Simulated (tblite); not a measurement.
# GFN2-xTB (ALPB chcl3) run of C2H3ClFSi− (SMILES C=C[Si-](F)Cl)

Aim: the energy change on altering one bond length of C2H3ClFSi− at GFN2-xTB (ALPB chcl3), from 2 runs. Input form: a Python script.

The calculation is run with tblite 0.8.0.

7 further runs of the same task are left out: 1 for a known fault of the program, 6 set aside as unsound or not needed.

## 1. The system as given

The species is C2H3ClFSi− (8 atoms), meant as a singlet with charge -1. SMILES: `C=C[Si-](F)Cl`. Geometry: relaxed at GFN2-xTB. This is one conformer, not always the lowest.

Bond lengths: C1–C2 1.326 Å, C2–Si3 1.892 Å, Si3–F4 1.693 Å, Si3–Cl5 2.264 Å, C1–H6 1.088 Å, C1–H7 1.080 Å, C2–H8 1.093 Å. Angles: C1–C2–Si3 125.3°, C2–Si3–F4 97.3°, C2–Si3–Cl5 99.8°, F4–Si3–Cl5 96.8°, C1–C2–H8 117.2°, Si3–C2–H8 115.8°, C2–C1–H6 123.9°, C2–C1–H7 120.8°, H6–C1–H7 115.2°.

## 2. The charge distribution at GFN2-xTB (ALPB chcl3)

File xtb_job.py:

```python
# GFN2-xTB single point with population analysis
import json
import numpy as np
from tblite.interface import Calculator

symbols = ["C", "C", "Si", "F", "Cl", "H", "H", "H"]
numbers = np.array([6, 6, 14, 9, 17, 1, 1, 1])
positions = np.array([
    [0.415330, 1.200260, 0.414760],
    [-0.294380, 0.088130, 0.543630],
    [-0.964700, -0.953790, -0.885870],
    [-0.816060, -2.465290, -0.137310],
    [0.898890, -1.102110, -2.162180],
    [0.636480, 1.877910, 1.236080],
    [0.850410, 1.472710, -0.535740],
    [-0.725970, -0.117840, 1.526620],
]) / 0.529177210903  # angstrom to bohr

xtb = Calculator("GFN2-xTB", numbers, positions, charge=-1, uhf=0)
xtb.add("alpb-solvation", "chcl3")
xtb.add("bond-orders")
xtb.add("molecular-multipoles")
wfn = xtb.singlepoint()

thr = 0.1
print(f"E(total): {wfn.get('energy') * 27.211386:.8f} eV")
eps = np.atleast_2d(wfn.get("orbital-energies")) * 27.211386
occ = np.atleast_2d(wfn.get("orbital-occupations"))
filled = occ.sum(axis=0) if eps.shape[0] == 1 else occ[0]
homo = np.nonzero(filled > 0.5)[0].max()
print("  MO   occupation   energy/eV")
for i in range(max(0, homo - 4), min(eps.shape[1], homo + 5)):
    print(f"{i + 1:4d} {filled[i]:10.4f} {eps[0, i]:12.4f}")
mu = wfn.get("dipole") * 2.541746
print(f"Dipole moment: {np.linalg.norm(mu):.4f} D, components " + " ".join(f"{c:.4f}" for c in mu))
q = wfn.get("charges")
print("atom     charge    atomic energy/Eh")
for i, (s, e) in enumerate(zip(symbols, wfn.get("energies"))):
    print(f"{s:<2}{i + 1:<3} {q[i]:9.4f} {e:14.6f}")
bo = wfn.get("bond-orders")
bo = bo[..., 0] if bo.ndim == 3 else bo
print("Wiberg-Mayer bond orders above {}:".format(thr))
for i in range(len(symbols)):
    for k in range(i):
        if bo[i, k] > thr:
            print(f"  {symbols[k]}{k + 1}-{symbols[i]}{i + 1}  {bo[i, k]:.3f}")
print("traceless quadrupole (xx xy yy xz yz zz, e bohr^2):", np.round(wfn.get("quadrupole"), 4))
out = {k: np.asarray(wfn.get(k)).tolist() for k in ("energy", "gradient", "charges", "dipole", "orbital-energies", "orbital-occupations", "bond-orders", "energies", "quadrupole")}
out.update(symbols=symbols, positions=(positions * 0.529177210903).tolist())
json.dump(out, open("results.json", "w"))
```

Command:

```
$ python xtb_job.py
```

The program printed:

```text
------------------------------------------------------------
  cycle        total energy    energy error   density error
------------------------------------------------------------
      1     -17.07533824514  -1.7193933E+01   3.9725152E-01
      2     -17.12419885047  -4.8860605E-02   2.2672469E-01
      3     -17.12248177179   1.7170787E-03   8.7485855E-02
      4     -17.12341192652  -9.3015473E-04   4.8494200E-02
      5     -17.12745943872  -4.0475122E-03   1.9407415E-02
      6     -17.12835681917  -8.9738045E-04   9.8343754E-03
      7     -17.12842763133  -7.0812159E-05   4.1855951E-03
      8     -17.12845697315  -2.9341824E-05   2.8313057E-03
      9     -17.12847250259  -1.5529440E-05   1.7924381E-03
     10     -17.12848049150  -7.9889066E-06   6.8688230E-04
     11     -17.12848056519  -7.3698214E-08   6.2366276E-04
     12     -17.12848139298  -8.2778617E-07   1.1222810E-04
     13     -17.12848141482  -2.1839160E-08   5.5955791E-05
     14     -17.12848141098   3.8408992E-09   5.6334752E-05
     15     -17.12848141901  -8.0299678E-09   1.2425189E-05
------------------------------------------------------------

 total:                                   0.008 sec
E(total): -466.08971949 eV
  MO   occupation   energy/eV
  11     2.0000     -10.2531
  12     2.0000     -10.1868
  13     2.0000     -10.1696
  14     2.0000      -9.6847
  15     2.0000      -7.3985
  16     0.0000      -4.9412
  17     0.0000      -3.2921
  18     0.0000      -2.6049
  19     0.0000       1.1243
Dipole moment: 8.5979 D, components -0.2747 5.8320 6.3115
atom     charge    atomic energy/Eh
C 1     -0.0910      -2.142847
C 2     -0.1318      -2.125071
Si3      0.3972      -1.691563
F 4     -0.4027      -4.806404
Cl5     -0.7021      -4.810696
H 6     -0.0221      -0.514744
H 7     -0.0170      -0.517295
H 8     -0.0306      -0.519862
Wiberg-Mayer bond orders above 0.1:
  C1-C2  1.970
  C2-Si3  0.914
  Si3-F4  0.941
  Si3-Cl5  0.495
  C1-H6  0.975
  C1-H7  0.983
  C2-H8  0.981
traceless quadrupole (xx xy yy xz yz zz, e bohr^2): [  5.3733  -1.8997  -1.855    7.2585 -15.6504  -3.5183]
```

Wall time 0.22 s (1 thread of Intel Xeon Platinum 8259CL at 2.50GHz (Skylake/Cascade Lake), shared host).

Atomic charges (e):

```tsv
atom	Mulliken
C1	-0.091
C2	-0.132
Si3	+0.397
F4	-0.403
Cl5	-0.702
H6	-0.022
H7	-0.017
H8	-0.031
```

## 3. The distorted shape at the same level

File job.py:

```python
# GFN2-xTB single point with population analysis
import json
import numpy as np
from tblite.interface import Calculator
from tblite.interface import symbols_to_numbers

geometry = """
C      0.415330     1.200260     0.414760
C     -0.294380     0.088130     0.543630
Si    -0.964700    -0.953790    -0.885870
F     -0.816060    -2.465290    -0.137310
Cl     0.898890    -1.102110    -2.162180
H      0.636480     1.877910     1.236080
H      0.850410     1.472710    -0.535740
H     -0.898448    -0.200152     1.919455
"""
lines = [l.split() for l in geometry.strip().splitlines()]
symbols = [l[0] for l in lines]
numbers = np.array(symbols_to_numbers(symbols))
positions = np.array([l[1:4] for l in lines], float) / 0.52917721

tb = Calculator("GFN2-xTB", numbers, positions, charge=-1, uhf=0)
tb.add("alpb-solvation", "chcl3")
tb.add("bond-orders")
tb.add("molecular-multipoles")
wfn = tb.singlepoint()

thr = 0.2
print(f"total energy: {wfn.get('energy') * 2625.4996:.8f} kJ/mol")
eps = np.atleast_2d(wfn.get("orbital-energies")) * 27.211386
occ = np.atleast_2d(wfn.get("orbital-occupations"))
filled = occ.sum(axis=0) if eps.shape[0] == 1 else occ[0]
homo = np.nonzero(filled > 0.5)[0].max()
print("  MO   occupation   energy/eV")
for i in range(max(0, homo - 4), min(eps.shape[1], homo + 5)):
    print(f"{i + 1:4d} {filled[i]:10.4f} {eps[0, i]:12.4f}")
mu = wfn.get("dipole") * 2.541746
print(f"|mu|: {np.linalg.norm(mu):.4f} D, components " + " ".join(f"{c:.4f}" for c in mu))
q = wfn.get("charges")
print("atom     charge    atomic energy/Eh")
for i, (s, e) in enumerate(zip(symbols, wfn.get("energies"))):
    print(f"{s:<2}{i + 1:<3} {q[i]:9.4f} {e:14.6f}")
bo = wfn.get("bond-orders")
bo = bo[..., 0] if bo.ndim == 3 else bo
print("Bond orders above {}:".format(thr))
for i in range(len(symbols)):
    for k in range(i):
        if bo[i, k] > thr:
            print(f"  {symbols[k]}{k + 1}-{symbols[i]}{i + 1}  {bo[i, k]:.3f}")
print("traceless quadrupole (xx xy yy xz yz zz, e bohr^2):", np.round(wfn.get("quadrupole"), 4))
out = {k: np.asarray(wfn.get(k)).tolist() for k in ("energy", "gradient", "charges", "dipole", "orbital-energies", "orbital-occupations", "bond-orders", "energies", "quadrupole")}
out.update(symbols=symbols, positions=(positions * 0.529177210903).tolist())
json.dump(out, open("results.json", "w"))
```

Command:

```
$ python job.py
```

The program printed:

```text
------------------------------------------------------------
  cycle        total energy    energy error   density error
------------------------------------------------------------
      1     -17.02047065255  -1.7122954E+01   3.9425622E-01
      2     -17.08042667732  -5.9956025E-02   2.2250656E-01
      3     -17.08143275322  -1.0060759E-03   8.4803388E-02
      4     -17.07771377491   3.7189783E-03   4.2061341E-02
      5     -17.08233580233  -4.6220274E-03   2.2842039E-02
      6     -17.08399970512  -1.6639028E-03   1.0129460E-02
      7     -17.08411239073  -1.1268561E-04   3.8330854E-03
      8     -17.08413577492  -2.3384186E-05   2.8312053E-03
      9     -17.08414257015  -6.7952312E-06   2.1841099E-03
     10     -17.08415451996  -1.1949810E-05   8.1928830E-04
     11     -17.08415487957  -3.5961524E-07   8.7573258E-04
     12     -17.08415649442  -1.6148468E-06   1.6066132E-04
     13     -17.08415654844  -5.4020585E-08   7.3841102E-05
     14     -17.08415655498  -6.5444361E-09   4.8332702E-05
     15     -17.08415655741  -2.4279672E-09   1.5901569E-05
------------------------------------------------------------

 total:                                   0.008 sec
total energy: -44854.44620782 kJ/mol
  MO   occupation   energy/eV
  11     2.0000     -10.4275
  12     2.0000     -10.3311
  13     2.0000     -10.2821
  14     2.0000      -9.9070
  15     2.0000      -7.7150
  16     0.0000      -5.2048
  17     0.0000      -4.3969
  18     0.0000      -3.2498
  19     0.0000      -2.6266
|mu|: 7.7019 D, components 0.3077 6.0625 4.7404
atom     charge    atomic energy/Eh
C 1     -0.0880      -2.144167
C 2     -0.0848      -2.088734
Si3      0.4186      -1.694172
F 4     -0.3905      -4.802256
Cl5     -0.6806      -4.803054
H 6      0.0005      -0.507711
H 7      0.0152      -0.505429
H 8     -0.1903      -0.538633
Bond orders above 0.2:
  C1-C2  1.985
  C2-Si3  0.907
  Si3-F4  0.956
  Si3-Cl5  0.528
  C1-H6  0.973
  C1-H7  0.965
  C2-H8  0.882
traceless quadrupole (xx xy yy xz yz zz, e bohr^2): [  5.8118  -0.7116  -0.1045  10.2079 -13.8641  -5.7073]
```

It took 0.18 s on 1 thread of Intel Xeon Platinum 8259CL at 2.50GHz (Skylake/Cascade Lake), shared host.

Atomic charges (e):

```tsv
atom	Mulliken
C1	-0.088
C2	-0.085
Si3	+0.419
F4	-0.391
Cl5	-0.681
H6	+0.000
H7	+0.015
H8	-0.190
```

## 4. What came out

Level: GFN2-xTB (ALPB chcl3).

| quantity | value |
| --- | --- |
| first shape: total energy | -17.12848 Eh |
| first shape: HOMO energy | -7.40 eV |
| first shape: LUMO energy | -4.94 eV |
| first shape: HOMO–LUMO gap | 2.46 eV |
| first shape: largest force on an atom | 0.558 eV/Å |
| distorted shape: total energy | -17.08416 Eh |
| distorted shape: HOMO energy | -7.72 eV |
| distorted shape: LUMO energy | -5.20 eV |
| distorted shape: HOMO–LUMO gap | 2.51 eV |
| distorted shape: largest force on an atom | 3.513 eV/Å |
| energy change with the C2–H8 bond stretched from 1.093 to 1.530 Å | 1.206 eV |

With the C2–H8 bond stretched from 1.093 to 1.530 Å the energy rises by 1.21 eV (28 kcal/mol). The first shape isn't relaxed at this level, so the change isn't measured from a minimum. The largest force (first shape) is 0.56 eV/Å: the shape isn't a stationary point for this species at this level. Mulliken charges (first shape) run from -0.70 on Cl5 to +0.40 on Si3. Mulliken charges (distorted shape) run from -0.68 on Cl5 to +0.42 on Si3.
